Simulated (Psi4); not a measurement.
# CH3BFNO (SMILES NC1(F)BO1): wB97M-V/6-31G(d) (spherical functions)

Aim: the energy change on altering one bond length of CH3BFNO at wB97M-V/6-31G* (spherical functions), from 2 runs. 

Program for the calculation: Psi4 1.11.

4 further runs of the same task are left out: 3 that didn't finish, 1 set aside as unsound or not needed.

**1. The system as given**

CH3BFNO: 8 atoms, total charge 0, spin state singlet. As SMILES, `NC1(F)BO1`. The shape is that of a PBE0-D4/def2-TZVP optimisation. This is one conformer, not always the lowest.

Bond lengths: N1–C2 1.387 Å, C2–F3 1.372 Å, C2–B4 1.510 Å, C2–O5 1.462 Å, B4–O5 1.335 Å, N1–H6 1.009 Å, N1–H7 1.013 Å, B4–H8 1.182 Å. Some angles: N1–C2–F3 113.8°, N1–C2–B4 127.1°, N1–C2–O5 115.3°, F3–C2–B4 118.6°, F3–C2–O5 108.3°, B4–C2–O5 53.3°, C2–B4–O5 61.5°, C2–O5–B4 65.2°, C2–N1–H6 112.2°, C2–N1–H7 112.6°.

**2. The energy at wB97M-V/6-31G(d) (spherical functions)**

Input file job.dat:

```
memory 2200 mb

molecule system {
  0 1
  N     -0.81447196     2.17016148     0.34884344
  C      0.10223418    -0.11565124    -0.54726469
  F      0.23073556    -0.25076666    -3.13373283
  B      0.63797154    -2.47024999     0.97339793
  O      2.54527212    -0.89384046     0.48244708
  H     -2.72026076     2.21116854     0.39948810
  H     -0.14229638     3.66909224    -0.63532592
  H      0.33485947    -4.42781728     2.00670017
  units au
  symmetry c1
  no_reorient
  no_com
}

set basis 6-31G*
set puream true
set e_convergence 1e-09
set d_convergence 1e-08
set scf_type pk
set dft_radial_points 99
set dft_spherical_points 590

result, w = energy('wb97m-v', return_wfn=True)
print_variables()
```

Started as:

```
psi4 -i job.dat -o job.out -n 1
```

job.out:

```text
[...]
  Running in c1 symmetry.
[...]
  Nuclear repulsion =  167.411286307521351
[...]
  Multiplicity = 1
[...]
  Nalpha       = 19
  Nbeta        = 19
[...]
    Number of basis functions: 76
[...]
   @RKS iter   1:  -294.31625520614773   -4.56166e-01   7.95602e-03 ADIIS/DIIS
[...]
   @RKS iter  13:  -294.46676750786526   -4.94538e-12   4.88826e-09 DIIS
[...]
    Orbital Energies [Eh]
    ---------------------
    Doubly Occupied:
       1A    -24.901003     2A    -19.387992     3A    -14.520086
       4A    -10.492219     5A     -6.940354     6A     -1.336700
       7A     -1.198736     8A     -1.029745     9A     -0.750989
      10A     -0.664714    11A     -0.640144    12A     -0.614503
      13A     -0.589031    14A     -0.532983    15A     -0.519771
      16A     -0.481435    17A     -0.464627    18A     -0.380569
      19A     -0.370856
[...]
  @RKS Final Energy:  -294.46676750786526
   => Energetics <=
    Nuclear Repulsion Energy =            167.4112863075213511
    One-Electron Energy =                -735.6728765593074968
    Two-Electron Energy =                 299.9554378214800181
    DFT Exchange-Correlation Energy =     -26.3131361420463676
    Empirical Dispersion Energy =           0.0000000000000000
    VV10 Nonlocal Energy =                  0.1525210644872192
    Total Energy =                       -294.4667675078652564
[...]
 Multipole Moments:
 ------------------------------------------------------------------------------------
     Multipole            Electronic (a.u.)      Nuclear  (a.u.)        Total (a.u.)
 ------------------------------------------------------------------------------------
 L = 1.  Multiply by 2.5417464519 to convert [e a0] to [Debye]
 Dipole X            :        -18.7682016           18.0130584           -0.7551433
 Dipole Y            :          5.9911846           -5.8092072            0.1819775
 Dipole Z            :         18.6595794          -18.5478509            0.1117285
 Magnitude           :                                                    0.7847550
[...]
```

It took 3.5 min on 1 thread of AMD EPYC 7R43 (Zen 3), shared host; peak memory 1.4 GiB.

**3. The distorted shape, same level**

Input file ch3bfno_ase.py:

```python
import numpy as np
from ase.calculators.psi4 import Psi4
from ase import Atoms

atoms = Atoms(['N', 'C', 'F', 'B', 'O', 'H', 'H', 'H'], positions=[
    [-0.503778, 1.329872, 0.255742],
    [0.054100, -0.061200, -0.289600],
    [0.122100, -0.132700, -1.658300],
    [0.337600, -1.307200, 0.515100],
    [1.346900, -0.473000, 0.255300],
    [-1.512278, 1.351572, 0.282542],
    [-0.148078, 2.123072, -0.265058],
    [0.177200, -2.343100, 1.061900],
])
calc = Psi4(atoms=atoms, method='wb97m-v', basis='6-31G*', memory='2200MB', num_threads=1, charge=0, multiplicity=1, label='calc')
calc.psi4.set_options({'puream': True, 'e_convergence': 1e-09, 'd_convergence': 1e-08, 'scf_type': 'pk', 'dft_radial_points': 99, 'dft_spherical_points': 590})
atoms.calc = calc

print(f'energy: {atoms.get_potential_energy():.6f} eV')
```

Started as:

```
python ch3bfno_ase.py
```

calc.dat:

```text
[...]
  Running in c1 symmetry.
[...]
  Nuclear repulsion =  162.172174828222012
[...]
  Multiplicity = 1
[...]
  Nalpha       = 19
  Nbeta        = 19
[...]
    Number of basis functions: 76
[...]
   @RKS iter   1:  -294.28881471201657   -7.28071e-01   8.10553e-03 ADIIS/DIIS
[...]
   @RKS iter  13:  -294.44628274606782   -5.11591e-13   2.53255e-09 DIIS
[...]
    Orbital Energies [Eh]
    ---------------------
    Doubly Occupied:
       1A    -24.913283     2A    -19.400388     3A    -14.521081
       4A    -10.510626     5A     -6.949345     6A     -1.343621
       7A     -1.206588     8A     -0.981600     9A     -0.755388
      10A     -0.656374    11A     -0.624783    12A     -0.608008
      13A     -0.585965    14A     -0.541322    15A     -0.524328
      16A     -0.479496    17A     -0.468250    18A     -0.384287
      19A     -0.364082
[...]
  @RKS Final Energy:  -294.44628274606782
   => Energetics <=
    Nuclear Repulsion Energy =            162.1721748282220119
    One-Electron Energy =                -725.1959681543087299
    Two-Electron Energy =                 294.6581486700909522
    DFT Exchange-Correlation Energy =     -26.2336259395046127
    Empirical Dispersion Energy =           0.0000000000000000
    VV10 Nonlocal Energy =                  0.1529878494325150
    Total Energy =                       -294.4462827460678227
[...]
 Multipole Moments:
 ------------------------------------------------------------------------------------
     Multipole            Electronic (a.u.)      Nuclear  (a.u.)        Total (a.u.)
 ------------------------------------------------------------------------------------
 L = 1.  Multiply by 2.5417464519 to convert [e a0] to [Debye]
 Dipole X            :          1.3987087           -2.0602217           -0.6615130
 Dipole Y            :         -2.4759706            2.4930821            0.0171115
 Dipole Z            :         -2.2802463            2.3368360            0.0565897
 Magnitude           :                                                    0.6641496
[...]
```

The script printed:

```text
energy: -8012.291463 eV
```

Run time: 3.5 min. Hardware: 1 thread of AMD EPYC 7R43 (Zen 3), shared host; peak memory 1.4 GiB.

**4. Results**

At wB97M-V/6-31G* (spherical functions):

| quantity | value |
| --- | --- |
| first shape: total energy | -294.46677 Eh |
| first shape: dipole moment | 1.99 D |
| first shape: HOMO energy | -10.09 eV |
| first shape: LUMO energy | 2.02 eV |
| first shape: HOMO–LUMO gap | 12.11 eV |
| distorted shape: total energy | -294.44628 Eh |
| distorted shape: dipole moment | 1.69 D |
| distorted shape: HOMO energy | -9.91 eV |
| distorted shape: LUMO energy | 1.83 eV |
| distorted shape: HOMO–LUMO gap | 11.73 eV |
| energy change with the N1–C2 bond stretched from 1.387 to 1.595 Å | 0.557 eV |

In words: With the N1–C2 bond stretched from 1.387 to 1.595 Å the energy rises by 0.56 eV (53.8 kJ/mol). The first shape isn't relaxed at this level, so the change isn't measured from a minimum.
